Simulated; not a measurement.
# Li3Zn (Pm-3m): a series of runs, part 2 of 2

Earlier steps stand in the parts before.

## Step 3: Relaxation of cell and atoms, PBEsol

input.yaml reads:

```yaml
crystal:
  lattice:
    - [4.05496, 0.0, 0.0]
    - [0.0, 4.05496, 0.0]
    - [0.0, 0.0, 4.05496]
  atoms:
    - { symbol: Li, position: [0.5, 0.0, 0.0] }
    - { symbol: Li, position: [0.0, 0.5, 0.0] }
    - { symbol: Li, position: [0.0, 0.0, 0.5] }
    - { symbol: Zn, position: [0.5, 0.5, 0.5] }
hamiltonian:
  xc: pbesol
  pseudopotentials: { kind: paw }
kpoints:
  mp_grid: { grid: [5, 5, 5] }
scf:
  occupations: { method: fermi_dirac, width: 0.05 }
output:
  forces: true
  stress: true
  eigenvalues: true
relax:
  f_tol: 0.01
  max_steps: 40
  cell: { stress_tol: 0.05 }
```

Potentials or basis: built-in PAW.

On the command line:

```bash
> dft run input.yaml --threads 2 --pin off --max-ram 5632MiB --backend cpu --events-out ev --progress --plain --runs-dir out
```

Run time: 2.5 s. Hardware: 2 threads of Arm Neoverse V1, shared host; peak memory 0.31 GiB.

It converged, with:

| Property | Result |
| --- | --- |
| Free energy | -3890.1624 eV |
| Relaxed volume | 16.21 Å³/atom |
| Relaxed cell | a = 4.018 Å, b = 4.018 Å, c = 4.018 Å, α = 90.00°, β = 90.00°, γ = 90.00° |
| Space group after relaxing (to 0.05 Å) | Pm-3m (No. 221) |
| Energy gained by relaxing | 0.9 meV/atom |
| Ionic steps | 4 |
| Pressure after relaxing | 0.0 GPa |
| Band gap on the k mesh | none (metal or under the smearing width) |

The path:
| step | energy change (eV) | largest force (eV/Å) | volume (Å³) |
| --- | --- | --- | --- |
| 1 | 0.0000 | 0.0000 | 66.67 |
| 2 | -0.0037 | 0.0000 | 65.08 |
| 3 | -0.0038 | 0.0000 | 64.85 |
| 4 | -0.0036 | 0.0000 | 64.85 |

Final structure:
```cif
data_structure
_symmetry_space_group_name_H-M 'P 1'
_symmetry_Int_Tables_number 1
_cell_length_a 4.0177
_cell_length_b 4.0177
_cell_length_c 4.0177
_cell_angle_alpha 90.000
_cell_angle_beta 90.000
_cell_angle_gamma 90.000
_cell_volume 64.85
loop_
_atom_site_label
_atom_site_type_symbol
_atom_site_fract_x
_atom_site_fract_y
_atom_site_fract_z
_atom_site_occupancy
Li1 Li 0.50000 0.00000 0.00000 1
Li2 Li 0.00000 0.50000 0.00000 1
Li3 Li 0.00000 0.00000 0.50000 1
Zn1 Zn 0.50000 0.50000 0.50000 1
```

Levels at points of the mesh, in eV from the Fermi level:
```tsv
k point	band 8	band 9	band 10	band 11	band 12	band 13
(0.00, 0.00, 0.00)	-7.10	-6.05	0.99	0.99	0.99	3.11
```

Caveat: the plane-wave basis is chosen anew once the cell has moved, so the energies of steps on either side of that aren't comparable; the PAW data sets come from PBE, with cores solved anew for the run's functional, which leaves a small shift of forces and pressure.

## Step 4: Relaxation of cell and atoms, RPBE

Edit input.yaml of step 3 so:

```diff
@@ -11,3 +11,3 @@
 hamiltonian:
-  xc: pbesol
+  xc: rpbe
   pseudopotentials: { kind: paw }
```

On the command line:

```bash
> dft run input.yaml --threads 2 --pin off --max-ram 5632MiB --backend cpu --events-out ev --progress --plain --runs-dir out
```

It took 2.6 s on 2 threads of Arm Neoverse V1, shared host; peak memory 0.31 GiB.

The run converged. Its results:

| Item | Value |
| --- | --- |
| Free energy | -3941.1514 eV |
| Relaxed volume | 17.66 Å³/atom |
| Relaxed cell | a = 4.134 Å, b = 4.134 Å, c = 4.134 Å, α = 90.00°, β = 90.00°, γ = 90.00° |
| Space group after relaxing (to 0.05 Å) | Pm-3m (No. 221) |
| Energy gained by relaxing | 4.0 meV/atom |
| Ionic steps | 4 |
| Pressure after relaxing | 0.0 GPa |
| Band gap on the k mesh | none (metal or under the smearing width) |

The path:
```tsv
step	energy change (eV)	largest force (eV/Å)	volume (Å³)
1	0.0000	0.0000	66.67
2	-0.0152	0.0000	70.19
3	-0.0154	0.0000	70.64
4	-0.0159	0.0000	70.64
```

Final structure:
```yaml
crystal:
  lattice:
    - [4.13388, 0.00000, 0.00000]
    - [0.00000, 4.13388, 0.00000]
    - [0.00000, 0.00000, 4.13388]
  atoms:
    - { symbol: Li, position: [0.50000, 0.00000, 0.00000] }
    - { symbol: Li, position: [0.00000, 0.50000, 0.00000] }
    - { symbol: Li, position: [0.00000, 0.00000, 0.50000] }
    - { symbol: Zn, position: [0.50000, 0.50000, 0.50000] }
```

Levels at points of the mesh, in eV from the Fermi level:
| k point | band 6 | band 7 | band 8 | band 9 | band 10 | band 11 | band 12 | band 13 | band 14 | band 15 |
| --- | --- | --- | --- | --- | --- | --- | --- | --- | --- | --- |
| (0.00, 0.00, 0.00) | -7.05 | -7.05 | -7.05 | -5.83 | 0.98 | 0.98 | 0.98 | 2.73 | 5.15 | 5.15 |

Caveat: the plane-wave basis is chosen anew once the cell has moved, so the energies of steps on either side of that aren't comparable; the PAW data sets come from PBE, with cores solved anew for the run's functional, which leaves a small shift of forces and pressure.

## Step 5: Relaxation of cell and atoms, revPBE

Edit input.yaml of step 4 so:

```diff
@@ -11,3 +11,3 @@
 hamiltonian:
-  xc: rpbe
+  xc: revpbe
   pseudopotentials: { kind: paw }
```

On the command line:

```bash
> dft run input.yaml --threads 2 --pin off --max-ram 5632MiB --backend cpu --events-out ev --progress --plain --runs-dir out
```

Run time: 2.7 s. Hardware: 2 threads of Arm Neoverse V1, shared host; peak memory 0.31 GiB.

The run converged. Its results:

| Quantity | Value |
| --- | --- |
| Free energy | -3939.0416 eV |
| Relaxed volume | 17.57 Å³/atom |
| Relaxed cell | a = 4.127 Å, b = 4.127 Å, c = 4.127 Å, α = 90.00°, β = 90.00°, γ = 90.00° |
| Space group after relaxing (to 0.05 Å) | Pm-3m (No. 221) |
| Energy gained by relaxing | 3.3 meV/atom |
| Ionic steps | 4 |
| Pressure after relaxing | 0.0 GPa |
| Band gap on the k mesh | none (metal or under the smearing width) |

The path:
| step | energy change (eV) | largest force (eV/Å) | volume (Å³) |
| --- | --- | --- | --- |
| 1 | 0.0000 | 0.0000 | 66.67 |
| 2 | -0.0125 | 0.0000 | 69.84 |
| 3 | -0.0127 | 0.0000 | 70.29 |
| 4 | -0.0131 | 0.0000 | 70.29 |

Final structure:
```yaml
crystal:
  lattice:
    - [4.12697, 0.00000, 0.00000]
    - [0.00000, 4.12697, 0.00000]
    - [0.00000, 0.00000, 4.12697]
  atoms:
    - { symbol: Li, position: [0.50000, 0.00000, 0.00000] }
    - { symbol: Li, position: [0.00000, 0.50000, 0.00000] }
    - { symbol: Li, position: [0.00000, 0.00000, 0.50000] }
    - { symbol: Zn, position: [0.50000, 0.50000, 0.50000] }
```

Levels at points of the mesh, in eV from the Fermi level:
```
           k point  band 6  band 7  band 8  band 9  band 10  band 11  band 12  band 13  band 14  band 15
(0.00, 0.00, 0.00)   -7.06   -7.06   -7.06   -5.85     0.98     0.98     0.98     2.75     5.17     5.17
```

Caveat: the plane-wave basis is chosen anew once the cell has moved, so the energies of steps on either side of that aren't comparable; the PAW data sets come from PBE, with cores solved anew for the run's functional, which leaves a small shift of forces and pressure.

## Step 6: Relaxation of cell and atoms, BLYP

Edit input.yaml of step 5 so:

```diff
@@ -11,3 +11,3 @@
 hamiltonian:
-  xc: revpbe
+  xc: blyp
   pseudopotentials: { kind: paw }
@@ -21,2 +21,6 @@
   eigenvalues: true
+  write_density: true
+  write_potential: true
+  elf: true
+  volumetric_format: npy
 relax:
```

Potentials or basis: built-in PAW.

On the command line:

```bash
> dft run input.yaml --threads 2 --pin off --max-ram 5632MiB --backend cpu --events-out ev --progress --plain --runs-dir out
```

Wall time 2.9 s (2 threads of Arm Neoverse V1, shared host); peak memory 0.31 GiB.

Results (log left out):

```yaml
Free_energy: -3943.9903 eV
Relaxed_volume: 17.10 Å³/atom
Relaxed_cell: a = 4.089 Å, b = 4.089 Å, c = 4.089 Å, α = 90.00°, β = 90.00°, γ = 90.00°
Space_group_after_relaxing_to_0.05_Å: Pm-3m (No. 221)
Energy_gained_by_relaxing: 0.7 meV/atom
Ionic_steps: 4
Pressure_after_relaxing: 0.0 GPa
Band_gap_on_the_k_mesh: none (metal or under the smearing width)
```

Step by step:
```csv
step,energy change (eV),largest force (eV/Å),volume (Å³)
1,0.0000,0.0000,66.67
2,-0.0028,0.0000,68.16
3,-0.0028,0.0000,68.39
4,-0.0030,0.0000,68.39
```

Final structure:
```yaml
crystal:
  lattice:
    - [4.08938, 0.00000, 0.00000]
    - [0.00000, 4.08938, 0.00000]
    - [0.00000, 0.00000, 4.08938]
  atoms:
    - { symbol: Li, position: [0.50000, 0.00000, 0.00000] }
    - { symbol: Li, position: [0.00000, 0.50000, 0.00000] }
    - { symbol: Li, position: [0.00000, 0.00000, 0.50000] }
    - { symbol: Zn, position: [0.50000, 0.50000, 0.50000] }
```

Levels at points of the mesh, in eV from the Fermi level:
| k point | band 6 | band 7 | band 8 | band 9 | band 10 | band 11 | band 12 | band 13 | band 14 | band 15 |
| --- | --- | --- | --- | --- | --- | --- | --- | --- | --- | --- |
| (0.00, 0.00, 0.00) | -7.20 | -7.20 | -7.20 | -5.96 | 0.93 | 0.93 | 0.93 | 2.73 | 5.47 | 5.47 |

Caveat: the plane-wave basis is chosen anew once the cell has moved, so the energies of steps on either side of that aren't comparable; the PAW data sets come from PBE, with cores solved anew for the run's functional, which leaves a small shift of forces and pressure.

## Step 7: Relaxation of cell and atoms, BLYP

input.yaml is that of step 6.

On the command line:

```bash
> dft run input.yaml --threads 2 --pin off --max-ram 5632MiB --backend cpu --events-out ev --progress --plain --runs-dir out
```

Run time: 3.6 s. Hardware: 2 threads of Arm Neoverse V1, shared host; peak memory 0.31 GiB.

Results (log left out):

```yaml
Free_energy: -3943.9903 eV
Relaxed_volume: 17.10 Å³/atom
Relaxed_cell: a = 4.089 Å, b = 4.089 Å, c = 4.089 Å, α = 90.00°, β = 90.00°, γ = 90.00°
Space_group_after_relaxing_to_0.05_Å: Pm-3m (No. 221)
Energy_gained_by_relaxing: 0.7 meV/atom
Ionic_steps: 4
Pressure_after_relaxing: 0.0 GPa
Band_gap_on_the_k_mesh: none (metal or under the smearing width)
```

Step by step:
```
step  energy change (eV)  largest force (eV/Å)  volume (Å³)
   1              0.0000                0.0000        66.67
   2             -0.0028                0.0000        68.16
   3             -0.0028                0.0000        68.39
   4             -0.0030                0.0000        68.39
```

Final structure:
```yaml
crystal:
  lattice:
    - [4.08938, 0.00000, 0.00000]
    - [0.00000, 4.08938, 0.00000]
    - [0.00000, 0.00000, 4.08938]
  atoms:
    - { symbol: Li, position: [0.50000, 0.00000, 0.00000] }
    - { symbol: Li, position: [0.00000, 0.50000, 0.00000] }
    - { symbol: Li, position: [0.00000, 0.00000, 0.50000] }
    - { symbol: Zn, position: [0.50000, 0.50000, 0.50000] }
```

Levels at points of the mesh, in eV from the Fermi level:
```tsv
k point	band 6	band 7	band 8	band 9	band 10	band 11	band 12	band 13	band 14	band 15
(0.00, 0.00, 0.00)	-7.20	-7.20	-7.20	-5.96	0.93	0.93	0.93	2.73	5.47	5.47
```

Caveat: the plane-wave basis is chosen anew once the cell has moved, so the energies of steps on either side of that aren't comparable; the PAW data sets come from PBE, with cores solved anew for the run's functional, which leaves a small shift of forces and pressure.

## Step 8: Summary

| level | gap on the mesh (eV) | pressure (GPa) | relaxed volume (Å³/atom) |
| --- | --- | --- | --- |
| PBE | none | 0.0 | 16.75 |
| PBEsol | none | 0.0 | 16.21 |
| RPBE | none | 0.0 | 17.66 |
| revPBE | none | 0.0 | 17.57 |
| BLYP | none | 0.0 | 17.10 |

Alike in all rows: task relaxation of cell and atoms; potentials or basis built-in PAW; no spin polarisation; cell relaxed; k mesh 5 × 5 × 5; cutoff (eV) 420; smearing fermi-dirac 0.05 eV.

Caveats: the plane-wave basis is chosen anew once the cell has moved, so the energies of steps on either side of that aren't comparable; the PAW data sets come from PBE, with cores solved anew for the run's functional, which leaves a small shift of forces and pressure (some runs).

Total energies depend on the potentials used, so only differences within one code and one set of settings carry meaning.
